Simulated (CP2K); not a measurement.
**GFN1-xTB run of GaHCl (SMILES [Cl][GaH])**

What is the vertical electron affinity of GaHCl at GFN1-xTB? 

The calculation is run with CP2K 2026.2.

2 further runs of the same task are left out: 2 set aside as unsound or not needed.

### 1 Starting point

GaHCl: 3 atoms, total charge 0, spin state doublet. As SMILES, `[Cl][GaH]`. The coordinates come from a PBE0-D4/def2-TZVP relaxation.

Bond lengths: Cl1–Ga2 2.168 Å, Ga2–H3 1.604 Å. Angles: Cl1–Ga2–H3 115.5°.

### 2 Energy and gradient at GFN1-xTB

The input, qs.inp:

```
&GLOBAL
  PROJECT_NAME qs
  RUN_TYPE ENERGY_FORCE
  PRINT_LEVEL MEDIUM
&END GLOBAL

&FORCE_EVAL
  METHOD Quickstep
  &DFT
    MULTIPLICITY 2
    LSD T
    ! Quickstep
    &QS
      METHOD XTB
      EPS_DEFAULT 1.0E-10
      &XTB
        GFN_TYPE 1
        CHECK_ATOMIC_CHARGES F
      &END XTB
    &END QS
    &POISSON
      PERIODIC NONE
      POISSON_SOLVER ANALYTIC
    &END POISSON
    ! SCF settings
    &SCF
      SCF_GUESS ATOMIC
      EPS_SCF 1.0E-06
      MAX_SCF 50
      &OT
        MINIMIZER DIIS
        PRECONDITIONER FULL_ALL
      &END OT
      &OUTER_SCF
        EPS_SCF 1.0E-06
        MAX_SCF 10
      &END OUTER_SCF
    &END SCF
    ! extra output
    &PRINT
      &MOMENTS
        PERIODIC F
        REFERENCE COM
        MAX_MOMENT 1
      &END MOMENTS
      &MO_CUBES
        NLUMO 5
        NHOMO -1
        WRITE_CUBE F
      &END MO_CUBES
      &HIRSHFELD OFF
      &END HIRSHFELD
    &END PRINT
  &END DFT
  ! atoms, cell and kinds
  &SUBSYS
    &CELL
      ABC 14.7 13.3 13.4
      PERIODIC NONE
    &END CELL
    &COORD
      UNIT bohr
      Cl     2.8926038    -0.3615046     1.5225523
      Ga    -0.6256883    -1.1026552    -0.4399282
      H     -2.2875135     1.3417055    -1.1079464
    &END COORD
    &TOPOLOGY
      &CENTER_COORDINATES
      &END CENTER_COORDINATES
    &END TOPOLOGY
  &END SUBSYS
  &PRINT
    &FORCES ON
    &END FORCES
  &END PRINT
&END FORCE_EVAL
```

Started as:

```
$ OMP_NUM_THREADS=1 cp2k.psmp -i qs.inp -o qs.out
```

The log of the run, cut to the lines that bear on the results:

```text
CP2K| version string:                                       CP2K version 2026.2
[...]
 GLOBAL| Method name                                                        CP2K
[...]
 GLOBAL| Run type                                                   ENERGY_FORCE
[...]
                             - Atoms:                                          3
[...]
                             - Spherical basis functions:                     20
[...]
 Number of electrons:                                                          6
[...]
     1 OT DIIS     0.15E+00    0.0     0.01461262        -6.1055232290 -6.11E+00
[...]
     8 OT DIIS     0.15E+00    0.0     0.00000045        -6.1108722769 -4.71E-10
  *** SCF run converged in     8 steps ***
[...]
 TB_DIPOLE| Moment [Debye]         -1.41568377      -1.01695626      -0.85625829
 TB_DIPOLE| Derivative [a.u.]       0.00000000       0.00000000       0.00000000
[...]
 ENERGY| Total FORCE_EVAL ( QS ) energy [hartree]             -6.110872276893413
 FORCES| Atomic forces [hartree/bohr]
 FORCES|   Atom     x               y               z               |f|
 FORCES|      1  1.45712871E-02  6.50761720E-03  8.44634801E-03   1.80558102E-02
 FORCES|      2 -9.67610177E-03 -2.09867400E-02 -7.15305869E-03   2.41916608E-02
 FORCES|      3 -4.89518530E-03  1.44791228E-02 -1.29328932E-03   1.53388538E-02
 FORCES| Sum    -3.29597460E-17  1.73472348E-17  0.00000000E+00
 FORCES| Total atomic force                                       3.72460926E-17
[...]
```

It took 1.2 s on 1 thread of Intel Xeon 6975P-C (Granite Rapids), shared host; peak memory 0.19 GiB.

### 3 The singlet anion, same level

The input, calc.inp:

```
&GLOBAL
  PROJECT_NAME calc
  RUN_TYPE ENERGY_FORCE
  PRINT_LEVEL MEDIUM
&END GLOBAL

&FORCE_EVAL
  METHOD QS
  &DFT
    CHARGE -1
    &QS
      METHOD XTB
      EPS_DEFAULT 1.0E-10
      &XTB
        GFN_TYPE 1
        CHECK_ATOMIC_CHARGES F
      &END XTB
    &END QS
    &POISSON
      PERIODIC NONE
      POISSON_SOLVER ANALYTIC
    &END POISSON
    &SCF
      SCF_GUESS ATOMIC
      EPS_SCF 1.0E-06
      MAX_SCF 150
      ADDED_MOS 4
      &DIAGONALIZATION
        ALGORITHM STANDARD
      &END DIAGONALIZATION
      &MIXING
        METHOD BROYDEN_MIXING
        ALPHA 0.2
        NBUFFER 8
      &END MIXING
    &END SCF
    &PRINT
      &MOMENTS
        PERIODIC F
        REFERENCE COM
        MAX_MOMENT 1
      &END MOMENTS
      &MO ON
        ENERGIES T
        OCCUPATION_NUMBERS T
        NDIGITS 6
        &EACH
          QS_SCF 0
        &END EACH
        ADD_LAST NUMERIC
      &END MO
      &HIRSHFELD OFF
      &END HIRSHFELD
    &END PRINT
  &END DFT
  &SUBSYS
    &CELL
      ABC 14.7 13.3 13.4
      PERIODIC NONE
    &END CELL
    &COORD
      UNIT bohr
      Cl     2.8926038    -0.3615046     1.5225523
      Ga    -0.6256883    -1.1026552    -0.4399282
      H     -2.2875135     1.3417055    -1.1079464
    &END COORD
    &TOPOLOGY
      &CENTER_COORDINATES
      &END CENTER_COORDINATES
    &END TOPOLOGY
  &END SUBSYS
  &PRINT
    &FORCES ON
    &END FORCES
  &END PRINT
&END FORCE_EVAL
```

Started as:

```
$ OMP_NUM_THREADS=1 cp2k.psmp -i calc.inp -o calc.out
```

The log of the run, cut to the lines that bear on the results:

```text
CP2K| version string:                                       CP2K version 2026.2
[...]
 GLOBAL| Method name                                                        CP2K
[...]
 GLOBAL| Run type                                                   ENERGY_FORCE
[...]
                             - Atoms:                                          3
[...]
                             - Spherical basis functions:                     20
[...]
 Number of electrons:                                                         12
[...]
     1 NoMix/Diag. 0.20E+00    0.0     0.28220387        -6.3435997320 -6.34E+00
[...]
    22 Broy./Diag. 0.20E+00    0.0     0.00000011        -6.3572667721 -1.74E-07
  *** SCF run converged in    22 steps ***
[...]
 TB_DIPOLE| Moment [Debye]          1.30453161      -0.78908490       0.62907714
 TB_DIPOLE| Derivative [a.u.]       0.00000000       0.00000000       0.00000000
[...]
 ENERGY| Total FORCE_EVAL ( QS ) energy [hartree]             -6.357266786613320
 FORCES| Atomic forces [hartree/bohr]
 FORCES|   Atom     x               y               z               |f|
 FORCES|      1  4.06401385E-02  2.55297767E-02  2.42411518E-02   5.37682415E-02
 FORCES|      2 -3.16322091E-02 -7.47042487E-02 -2.39490109E-02   8.45865034E-02
 FORCES|      3 -9.00792933E-03  4.91744720E-02 -2.92140891E-04   4.99935680E-02
 FORCES| Sum    -1.38777878E-17  6.93889390E-18 -1.30646362E-17
 FORCES| Total atomic force                                       2.02836378E-17
[...]
```

Wall time 1.1 s (1 thread of Intel Xeon 6975P-C (Granite Rapids), shared host); peak memory 0.19 GiB.

### 4 Summary of results

At GFN1-xTB:

```
                                                quantity         value
                             doublet GaHCl: total energy   -6.11087 Eh
doublet GaHCl: dipole moment (from atomic charges alone)        1.94 D
       doublet GaHCl: HOMO energy (highest over α and β)      -9.32 eV
                        doublet GaHCl: dispersion energy  -1.47 kJ/mol
                 doublet GaHCl: largest force on an atom    1.244 eV/Å
                             singlet anion: total energy   -6.35727 Eh
                              singlet anion: HOMO energy      -4.98 eV
                              singlet anion: LUMO energy      -1.21 eV
                            singlet anion: HOMO–LUMO gap       3.77 eV
                        singlet anion: dispersion energy  -1.47 kJ/mol
                 singlet anion: largest force on an atom    4.350 eV/Å
       vertical electron affinity (to the singlet anion)      6.705 eV
```

**Reading.** At fixed nuclei the extra electron is bound by 6.70 eV (647 kJ/mol). The largest force (doublet GaHCl) is 1.24 eV/Å: the shape isn't a stationary point for this species at this level. A minimal valence basis can't be trusted even for the sign of an electron affinity. xTB total energies overstate such differences by several eV unless an empirical shift is taken off; none is applied here. The dipole (doublet GaHCl) comes from point charges on the atoms alone, without atomic dipoles, so it is partial.
